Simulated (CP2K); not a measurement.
# RbBr (SMILES [Br][Rb]): GFN2-xTB

Aim: the energy change on altering one bond length of RbBr at GFN2-xTB, from 2 runs. 

The results are computed with CP2K 2026.2.

3 further runs of the same task are left out: 3 set aside as unsound or not needed.

## (1) The system as given

The species is RbBr (2 atoms), meant as a singlet with charge 0. As SMILES, `[Br][Rb]`. Geometry: the measured bond length.

Bond lengths: Br1–Rb2 2.945 Å.

## (2) Energy and gradient at GFN2-xTB

The input, calc.inp:

```
&GLOBAL
  PROJECT_NAME calc
  RUN_TYPE ENERGY_FORCE
  PRINT_LEVEL MEDIUM
&END GLOBAL

&FORCE_EVAL
  METHOD QS
  &DFT
    # Quickstep
    &QS
      METHOD XTB
      EPS_DEFAULT 1.0E-10
      &XTB
        GFN_TYPE TBLITE
        &TBLITE
          METHOD GFN2
        &END TBLITE
        CHECK_ATOMIC_CHARGES F
      &END XTB
    &END QS
    # no periodic images
    &POISSON
      PERIODIC NONE
      POISSON_SOLVER ANALYTIC
    &END POISSON
    # SCF settings
    &SCF
      SCF_GUESS ATOMIC
      EPS_SCF 1.0E-07
      MAX_SCF 150
      ADDED_MOS 2
      &DIAGONALIZATION
        ALGORITHM STANDARD
      &END DIAGONALIZATION
      &MIXING
        METHOD DIRECT_P_MIXING
        ALPHA 0.4
      &END MIXING
      &SMEAR ON
        METHOD FERMI_DIRAC
        ELECTRONIC_TEMPERATURE [K] 300
      &END SMEAR
    &END SCF
    # extra output
    &PRINT
      &MOMENTS
        PERIODIC F
        REFERENCE COM
        MAX_MOMENT 1
      &END MOMENTS
      &MO ON
        ENERGIES T
        OCCUPATION_NUMBERS T
        NDIGITS 6
        &EACH
          QS_SCF 0
        &END EACH
        ADD_LAST NUMERIC
      &END MO
      &HIRSHFELD OFF
      &END HIRSHFELD
    &END PRINT
  &END DFT
  &SUBSYS
    # vacuum box
    &CELL
      ABC 8 8 10.9
      PERIODIC NONE
    &END CELL
    &COORD
      UNIT bohr
      Br     0.0000000     0.0000000     0.0000000
      Rb     0.0000000     0.0000000     5.5647597
    &END COORD
    &TOPOLOGY
      &CENTER_COORDINATES
      &END CENTER_COORDINATES
    &END TOPOLOGY
  &END SUBSYS
  # extra output
  &PRINT
    &FORCES ON
    &END FORCES
  &END PRINT
&END FORCE_EVAL
```

Started as:

```console
$ OMP_NUM_THREADS=1 cp2k.psmp calc.inp > calc.out
```

Standard output:

```text
CP2K| version string:                                       CP2K version 2026.2
[...]
 GLOBAL| Method name                                                        CP2K
[...]
 GLOBAL| Run type                                                   ENERGY_FORCE
[...]
                             - Atoms:                                          2
[...]
                             - Spherical basis functions:                     13
[...]
 Number of electrons:                                                          8
[...]
  *** SCF run converged in    23 steps ***
[...]
  Fermi energy:                                                -0.31091286705545
[...]
 TB_DIPOLE| Moment [Debye]          0.00000000       0.00000000       7.37562715
 TB_DIPOLE| Derivative [a.u.]       0.00000000       0.00000000       0.00000000
[...]
 ENERGY| Total FORCE_EVAL ( QS ) energy [hartree]             -4.366731427408364
 FORCES| Atomic forces [hartree/bohr]
 FORCES|   Atom     x               y               z               |f|
 FORCES|      1  6.93453334E-18 -4.56132168E-19  5.58323790E-04   5.58323790E-04
 FORCES|      2 -6.93453334E-18  4.56132168E-19 -5.58323790E-04   5.58323790E-04
 FORCES| Sum     0.00000000E+00  0.00000000E+00  0.00000000E+00
 FORCES| Total atomic force                                       0.00000000E+00
[...]
```

Wall time 0.47 s (1 thread of Arm Neoverse N1, shared host); peak memory 0.14 GiB.

## (3) The distorted shape at the same level

The input, run.inp:

```
&GLOBAL
    PROJECT_NAME run
    RUN_TYPE ENERGY_FORCE
    PRINT_LEVEL MEDIUM
&END
&FORCE_EVAL
    METHOD Quickstep
    &DFT
        &QS
            METHOD XTB
            EPS_DEFAULT 1.0E-10
            &XTB
                GFN_TYPE TBLITE
                &TBLITE
                    METHOD GFN2
                &END
                CHECK_ATOMIC_CHARGES F
            &END
        &END
        &POISSON
            PERIODIC NONE
            POISSON_SOLVER ANALYTIC
        &END
        &SCF
            SCF_GUESS ATOMIC
            EPS_SCF 1.0E-07
            MAX_SCF 150
            ADDED_MOS 2
            &DIAGONALIZATION
                ALGORITHM STANDARD
            &END
            &MIXING
                METHOD DIRECT_P_MIXING
                ALPHA 0.4
            &END
            &SMEAR ON
                METHOD FERMI_DIRAC
                ELECTRONIC_TEMPERATURE [K] 300
            &END
        &END
        &PRINT
            &MOMENTS
                PERIODIC F
                REFERENCE COM
                MAX_MOMENT 1
            &END
            &MO ON
                ENERGIES T
                OCCUPATION_NUMBERS T
                NDIGITS 6
                &EACH
                    QS_SCF 0
                &END
                ADD_LAST NUMERIC
            &END
            &HIRSHFELD OFF
            &END
        &END
    &END
    &SUBSYS
        &CELL
            ABC 8 8 10.9
            PERIODIC NONE
        &END
        &COORD
            UNIT bohr
            Br    -0.0149269     0.0188292     0.0444804
            Rb     0.0042311    -0.0234836     5.5147008
        &END
        &TOPOLOGY
            &CENTER_COORDINATES
            &END
        &END
    &END
    &PRINT
        &FORCES ON
        &END
    &END
&END
```

Started as:

```console
$ OMP_NUM_THREADS=1 cp2k.psmp -i run.inp -o run.out
```

Standard output:

```text
CP2K| version string:                                       CP2K version 2026.2
[...]
 GLOBAL| Method name                                                        CP2K
[...]
 GLOBAL| Run type                                                   ENERGY_FORCE
[...]
                             - Atoms:                                          2
[...]
                             - Spherical basis functions:                     13
[...]
 Number of electrons:                                                          8
[...]
  *** SCF run converged in    23 steps ***
[...]
  Fermi energy:                                                -0.31103931991474
[...]
 TB_DIPOLE| Moment [Debye]          0.02543653      -0.05617970       7.26294034
 TB_DIPOLE| Derivative [a.u.]       0.00000000       0.00000000       0.00000000
[...]
 ENERGY| Total FORCE_EVAL ( QS ) energy [hartree]             -4.366614496372291
 FORCES| Atomic forces [hartree/bohr]
 FORCES|   Atom     x               y               z               |f|
 FORCES|      1 -1.12289405E-05  2.48004965E-05 -3.20622086E-03   3.20633644E-03
 FORCES|      2  1.12289405E-05 -2.48004965E-05  3.20622086E-03   3.20633644E-03
 FORCES| Sum     0.00000000E+00  0.00000000E+00  0.00000000E+00
 FORCES| Total atomic force                                       0.00000000E+00
[...]
```

Run time: 0.46 s. Hardware: 1 thread of Arm Neoverse N1, shared host; peak memory 0.14 GiB.

## (4) Results

Level: GFN2-xTB.

| quantity | value |
| --- | --- |
| first shape: total energy | -4.36673 Eh |
| first shape: dipole moment (from atomic charges alone) | 7.38 D |
| first shape: HOMO energy | -9.38 eV |
| first shape: LUMO energy | -7.56 eV |
| first shape: HOMO–LUMO gap | 1.82 eV |
| first shape: largest force on an atom | 0.029 eV/Å |
| distorted shape: total energy | -4.36661 Eh |
| distorted shape: dipole moment (from atomic charges alone) | 7.26 D |
| distorted shape: HOMO energy | -9.41 eV |
| distorted shape: LUMO energy | -7.56 eV |
| distorted shape: HOMO–LUMO gap | 1.85 eV |
| distorted shape: largest force on an atom | 0.165 eV/Å |
| energy change with the Br1–Rb2 bond shortened from 2.945 to 2.895 Å | 0.003 eV |

In words: With the Br1–Rb2 bond shortened from 2.945 to 2.895 Å the energy rises by 0.00 eV (0.1 kcal/mol). The dipole (first shape) comes from point charges on the atoms alone, without atomic dipoles, so it is partial. The dipole (distorted shape) comes from point charges on the atoms alone, without atomic dipoles, so it is partial.
